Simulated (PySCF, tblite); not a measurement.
# C₃H₁₀AsGeN: geometry, infrared bands and NMR shifts

Wanted: the infrared bands and NMR shifts of C₃H₁₀AsGeN (`C1C[NH][GeH2][AsH]C1`), by calculation.

Computed with tblite 0.8.0 and PySCF 2.14.0, with density-fitted response routines of our own, on a single molecule in the gas phase. Atoms count from 0, in the outputs and in this text.

## Step 1: Starting geometry

16 atoms, charge 0, multiplicity 1; geometry from: force field or distance geometry start.

Bonds of the start (Å): C0–C1 1.49, C1–N2 1.48, N2–Ge3 1.88, Ge3–As4 2.39, As4–C5 1.99, C5–C0 1.53, C0–H6 1.14, C0–H7 1.11, C1–H8 1.13, C1–H9 1.13, N2–H10 1.06, Ge3–H11 1.57, Ge3–H12 1.53, As4–H13 1.58, C5–H14 1.10, C5–H15 1.10.

## Step 2: Optimising the geometry with GFN2-xTB

What the job is given:

```
{"job": {"kind": "relax", "xc": "GFN2-xTB", "basis": "xTB"}, "charge": 0, "multiplicity": 1}
C     -1.190100     0.050200    -0.467500
C     -0.641700    -1.097600     0.306000
N      0.590400    -1.675400    -0.284900
Ge     1.913500    -0.509000     0.361400
As     0.941800     1.674600     0.296900
C     -1.032300     1.401300     0.236800
H     -2.312900    -0.112900    -0.505100
H     -0.799200     0.086400    -1.508300
H     -0.306900    -0.781000     1.336200
H     -1.373200    -1.950400     0.396600
H      0.450800    -1.490000    -1.324200
H      2.121200    -0.857000     1.880900
H      3.215000    -0.614100    -0.427300
H      1.308600     2.325400    -1.096400
H     -1.415900     2.170500    -0.453200
H     -1.476600     1.387900     1.240900
```

Started as:

```sh
$ OMP_NUM_THREADS=1 python probes_run.py task.json out
```

This one command runs all jobs of the session in turn.

Standard output:

```text
step      E/eV     max force
  0    -508.81319    2.762
  1    -509.15118    1.984
  2    -509.35932    1.205
  3    -509.55614    1.094
  4    -509.65151    0.789
  5    -509.70578    0.587
  6    -509.75496    0.536
  7    -509.79063    0.497
  8    -509.81293    0.393
  9    -509.82846    0.301
 10    -509.83888    0.252
 11    -509.84858    0.235
 12    -509.85872    0.256
 13    -509.87094    0.296
 14    -509.88349    0.311
 15    -509.89315    0.258
 16    -509.90100    0.234
 17    -509.90978    0.249
 18    -509.91930    0.276
 19    -509.92727    0.228
 20    -509.93268    0.154
 21    -509.93677    0.166
 22    -509.94071    0.176
 23    -509.94420    0.164
 24    -509.94664    0.121
 25    -509.94835    0.096
 26    -509.94981    0.119
 27    -509.95111    0.097
 28    -509.95219    0.069
 29    -509.95313    0.073
 30    -509.95412    0.093
 31    -509.95523    0.102
 32    -509.95637    0.081
 33    -509.95736    0.064
 34    -509.95808    0.057
 35    -509.95858    0.046
 36    -509.95902    0.046
 37    -509.95958    0.067
 38    -509.96039    0.102
 39    -509.96136    0.098
 40    -509.96220    0.087
 41    -509.96281    0.079
 42    -509.96338    0.066
 43    -509.96414    0.095
 44    -509.96504    0.081
 45    -509.96587    0.067
 46    -509.96651    0.060
 47    -509.96710    0.078
 48    -509.96781    0.089
 49    -509.96862    0.080
 50    -509.96936    0.079
 51    -509.96993    0.068
 52    -509.97043    0.052
 53    -509.97095    0.059
 54    -509.97149    0.066
 55    -509.97201    0.050
 56    -509.97239    0.044
 57    -509.97265    0.033
 58    -509.97284    0.036
 59    -509.97307    0.043
 60    -509.97339    0.071
 61    -509.97377    0.073
 62    -509.97414    0.054
 63    -509.97449    0.056
 64    -509.97495    0.063
 65    -509.97569    0.108
 66    -509.97677    0.125
 67    -509.97794    0.105
 68    -509.97899    0.099
 69    -509.97989    0.075
 70    -509.98079    0.104
 71    -509.98153    0.084
 72    -509.98216    0.055
 73    -509.98256    0.051
 74    -509.98299    0.060
 75    -509.98339    0.051
 76    -509.98370    0.038
 77    -509.98394    0.036
 78    -509.98420    0.045
 79    -509.98449    0.042
 80    -509.98480    0.044
 81    -509.98507    0.036
 82    -509.98525    0.029
 83    -509.98538    0.031
 84    -509.98551    0.033
 85    -509.98566    0.036
 86    -509.98581    0.028
 87    -509.98590    0.019
 88    -509.98595    0.015
 89    -509.98598    0.013
 90    -509.98601    0.017
 91    -509.98606    0.017
 92    -509.98610    0.015
 93    -509.98613    0.014
 94    -509.98615    0.013
 95    -509.98617    0.011
 96    -509.98618    0.007
```

The steps of the relaxation: (not every step is listed)

```csv
step,energy from step 0 (eV),largest force (eV/Å)
0,0.0000,2.7621
1,-0.3380,1.9837
2,-0.5461,1.2054
3,-0.7430,1.0936
4,-0.8383,0.7893
5,-0.8926,0.5866
6,-0.9418,0.5358
7,-0.9774,0.4966
8,-0.9997,0.3925
16,-1.0878,0.2340
24,-1.1334,0.1205
32,-1.1432,0.0808
40,-1.1490,0.0866
48,-1.1546,0.0886
56,-1.1592,0.0443
64,-1.1618,0.0628
72,-1.1690,0.0552
80,-1.1716,0.0435
88,-1.1728,0.0146
91,-1.1729,0.0174
92,-1.1729,0.0147
93,-1.1729,0.0140
94,-1.1730,0.0134
95,-1.1730,0.0109
96,-1.1730,0.0071
```

Distances of close pairs at the start and the end, largest changes first:

| bond | before (Å) | after (Å) | change (Å) |
| --- | --- | --- | --- |
| As4–H13 | 1.581 | 1.514 | -0.067 |
| N2–H10 | 1.065 | 1.013 | -0.052 |
| Ge3–H11 | 1.573 | 1.521 | -0.052 |
| C0–C1 | 1.489 | 1.535 | +0.046 |
| C0–H6 | 1.135 | 1.094 | -0.041 |
| N2–Ge3 | 1.879 | 1.838 | -0.041 |
| C1–N2 | 1.484 | 1.449 | -0.034 |
| C1–H8 | 1.129 | 1.095 | -0.033 |

The end geometry stands in the next job.

## Step 3: Harmonic vibrations with GFN2-xTB

What the job is given:

```
{"job": {"kind": "ir", "xc": "GFN2-xTB", "basis": "xTB"}, "charge": 0, "multiplicity": 1}
C     -1.285557     0.121119    -0.425537
C     -0.705757    -1.173391     0.161709
N      0.678391    -1.441083    -0.173934
Ge     1.916966    -0.232528     0.445174
As     1.072637     1.981766     0.022378
C     -0.823421     1.391333     0.284041
H     -2.375516     0.062046    -0.349150
H     -1.032151     0.173770    -1.490588
H     -0.772269    -1.128331     1.253997
H     -1.314993    -2.020431    -0.175320
H      0.761597    -1.637519    -1.164059
H      2.021541    -0.583900     1.921125
H      3.212923    -0.709204    -0.180219
H      1.077215     1.698020    -1.464509
H     -1.457331     2.225231    -0.039126
H     -0.981874     1.282046     1.362608
```

Standard output:

```text
mode    cm-1     km/mol
  1      66.4      1.28
  2     155.3      3.18
  3     185.7      1.99
  4     237.5      1.19
  5     265.5      3.26
  6     340.4     30.31
  7     349.3     11.70
  8     461.9     16.72
  9     512.4     29.92
 10     523.9    100.52
 11     590.9      6.17
 12     646.4    236.62
 13     656.1    127.11
 14     681.5     20.43
 15     710.6     91.98
 16     807.2     86.54
 17     821.5    332.16
 18     879.7      2.65
 19     928.2      7.22
 20    1006.3     23.86
 21    1067.7      4.94
 22    1108.8     11.76
 23    1112.3     55.85
 24    1210.1      5.81
 25    1228.3      2.45
 26    1281.4      4.39
 27    1328.6      5.02
 28    1341.4      1.29
 29    1355.2     27.24
 30    1455.2      1.11
 31    1479.2      4.57
 32    1485.3      0.14
 33    1815.8    378.28
 34    1830.4    656.57
 35    1901.3    728.78
 36    2896.4     49.94
 37    2910.6     59.45
 38    2921.2     32.64
 39    2923.1     28.94
 40    2934.6    101.75
 41    2948.6     81.56
 42    3373.6      9.60
```

The strongest bands and the atoms that carry them (share of the mass-weighted mode):

| cm⁻¹ | km/mol | atoms |
| --- | --- | --- |
| 524 | 100.5 | N2 62 %, Ge3 11 % |
| 646 | 236.6 | H12 72 % |
| 656 | 127.1 | H13 51 %, H10 19 % |
| 822 | 332.2 | H11 48 %, H12 47 % |
| 1816 | 378.3 | H11 65 %, H12 32 % |
| 1830 | 656.6 | H13 95 % |
| 1901 | 728.8 | H12 64 %, H11 33 % |
| 2935 | 101.8 | H8 73 %, H7 14 % |

## Step 4: NMR shieldings: PBE0/pcSseg-1

The job, as its differences from that of step 3:

```diff
@@ -1,2 +1,2 @@
-{"job": {"kind": "ir", "xc": "GFN2-xTB", "basis": "xTB"}, "charge": 0, "multiplicity": 1}
+{"job": {"kind": "nmr", "xc": "PBE0", "basis": "pcSseg-1"}, "charge": 0, "multiplicity": 1}
 C     -1.285557     0.121119    -0.425537
```

Level: GIAO PBE0/pcSseg-1 NMR shielding, non-relativistic, gas phase.

Standard output:

```text
coarse grid: 60128 points
cycle   1  E = -4486.6649566898  dE = -9.442e-01  |g| = 1.134e+00  |ddm| = 3.798e+00
cycle   2  E = -4486.5974652862  dE =  6.749e-02  |g| = 1.136e+00  |ddm| = 1.243e+00
cycle   3  E = -4486.7443576121  dE = -1.469e-01  |g| = 2.373e-01  |ddm| = 9.625e-01
cycle   4  E = -4486.7558900698  dE = -1.153e-02  |g| = 7.562e-02  |ddm| = 2.681e-01
cycle   5  E = -4486.7569003589  dE = -1.010e-03  |g| = 1.477e-02  |ddm| = 7.383e-02
cycle   6  E = -4486.7569347904  dE = -3.443e-05  |g| = 3.061e-03  |ddm| = 1.549e-02
cycle   7  E = -4486.7569364910  dE = -1.701e-06  |g| = 1.324e-03  |ddm| = 3.808e-03
final grid: 124448 points
cycle   8  E = -4486.7569855086  dE =  4.192e-07  |g| = 1.886e-03  |ddm| = 3.525e-03
cycle   9  E = -4486.7569843607  dE =  1.148e-06  |g| = 2.838e-03  |ddm| = 4.287e-03
cycle  10  E = -4486.7569864169  dE = -2.056e-06  |g| = 1.210e-04  |ddm| = 2.586e-03
cycle  11  E = -4486.7569864200  dE = -3.085e-09  |g| = 2.165e-05  |ddm| = 1.371e-04
cycle  12  E = -4486.7569864201  dE = -9.823e-11  |g| = 6.917e-06  |ddm| = 2.851e-05
converged SCF energy = -4486.7569864201

GIAO shielding tensors (ppm)
atom      isotropic    diamagn.    paramagn.     s11        s22        s33       span
  0 C      146.530     247.572    -101.042    129.510    142.035    168.045     38.535
  1 C      132.559     243.487    -110.928    116.481    134.700    146.495     30.014
  2 N      226.212     324.137     -97.925    193.459    212.153    273.023     79.564
  3 Ge    1418.383    2754.899   -1336.516   1287.706   1399.946   1567.497    279.792
  4 As    1662.213    2875.400   -1213.186   1468.254   1705.048   1813.337    345.084
  5 C      163.506     246.732     -83.226    150.015    162.376    178.128     28.113
  6 H       29.743      30.291      -0.548     24.888     27.902     36.440     11.552
  7 H       30.337      31.512      -1.175     27.518     28.770     34.724      7.206
  8 H       28.747      30.413      -1.667     24.772     27.875     33.593      8.821
  9 H       28.152      29.259      -1.106     21.748     27.385     35.325     13.577
 10 H       31.987      33.560      -1.573     24.387     30.293     41.282     16.895
 11 H       26.535      28.406      -1.871     20.059     21.868     37.678     17.619
 12 H       26.785      28.084      -1.299     20.329     21.468     38.558     18.229
 13 H       28.677      29.627      -0.951     23.755     24.100     38.175     14.420
 14 H       29.534      29.272       0.262     22.938     27.971     37.693     14.755
 15 H       30.006      30.189      -0.184     26.256     27.823     35.938      9.682
```

It took 43 s on 1 thread of Arm Neoverse V1, shared host; peak memory 0.85 GiB.

Shifts follow as δ = σ(reference) − σ, with reference shieldings (ppm) from runs at the same level and on the same kind of geometry: ¹H TMS 31.72, ¹³C TMS 186.9, ¹⁵N NH3 267.7, ⁷³Ge GeMe4 1331, ⁷⁵As AsH3 1989. The references are single molecules in the gas phase, so shifts against H2O, NH3, PH3, H3PO4 or CFCl3 are not on the usual liquid scales and can be off by tens of ppm. Shifts against hydride references such as AlH4− lie on their own scale. Atoms listed in one row are averaged.

```csv
atoms,environment,σ (ppm),δ (ppm)
C1,sp3 CH2 bonded to N,132.6,54.4
C0,sp3 CH2 in a ring,146.5,40.4
C5,sp3 CH2 bonded to As,163.5,23.4
"H11, H12","hydrogen on a germanium bonded to As, N, in a 6-membered ring",26.66,5.06
"H8, H9",hydrogen on an sp3 CH2 bonded to N,28.45,3.27
H13,"hydrogen on an arsenic bonded to C, Ge, in a 6-membered ring",28.68,3.04
"H14, H15",hydrogen on an sp3 CH2 bonded to As,29.77,1.95
"H6, H7",hydrogen on an sp3 CH2 in a ring,30.04,1.68
H10,"hydrogen on a nitrogen bonded to C, Ge, in a 6-membered ring",31.99,-0.27
N2,"nitrogen bonded to C, Ge, H, in a 6-membered ring",226.2,41.5
Ge3,"germanium bonded to As, N, 2 H, in a 6-membered ring",1418,-87
As4,"arsenic bonded to C, Ge, H, in a 6-membered ring",1662,326
```

Charges from the same density, by scheme (e):

```csv
atoms,Mulliken,IAO,Hirshfeld,ESP fit
C0,-0.20,-0.27,-0.08,-0.18
C1,-0.02,-0.14,-0.03,0.11
N2,-0.68,-0.63,-0.26,-0.80
Ge3,0.48,0.53,0.29,0.46
As4,-0.16,0.09,0.06,-0.29
C5,-0.38,-0.42,-0.12,0.01
```

Mayer bond orders: C0–C1 1.01, C1–N2 0.99, N2–Ge3 0.91, Ge3–As4 0.91, As4–C5 0.99, C5–C0 1.01.

Ring of atoms C0, C1, N2, Ge3, As4, C5: NICS(0) 0.1, NICS(1) -0.6, NICS(1)zz 7.9 ppm (means of both faces).

## Step 5: Summary of results

| quantity | value |
| --- | --- |
| strongest single infrared mode (GFN2-xTB) | 1901 cm⁻¹, 729 km/mol |
| zero-point energy (GFN2-xTB) | 75.4 kcal/mol |
| ¹³C shifts against TMS (PBE0/pcSseg-1) | 54.4, 40.4, 23.4 ppm |
| ¹H shifts against TMS (PBE0/pcSseg-1, means over atoms taken as alike) | 5.06, 3.27, 3.04, 1.95, 1.68, -0.27 ppm |
| ¹⁵N shifts against NH3 (PBE0/pcSseg-1) | 41.5 ppm |
| ⁷³Ge shifts against GeMe4 (PBE0/pcSseg-1) | -87 ppm |
| ⁷⁵As shifts against AsH3 (PBE0/pcSseg-1) | 326 ppm |

In words: The optimisation took 96 steps and gained 1.173 eV; among the close pairs (by a distance rule), As4–H13 changed most, from 1.581 to 1.514 Å. No mode is imaginary among the 42: a minimum at this level. The strongest single mode, at 1901 cm⁻¹, moves mainly H12 and H11. Unscaled tight-binding wavenumbers are off by several per cent, some by more. Its intensities can rank the bands wrongly. C1 (sp3 CH2 bonded to N) lies farthest downfield among carbon, at 54.4 ppm; deshielded by the electronegative neighbour. At PBE0/pcSseg-1: Shielding is most anisotropic at As4 (span 345 ppm, paramagnetic term -1213 ppm). Spin-orbit coupling is left out, which matters for shieldings and couplings at and beside the heavy atoms.
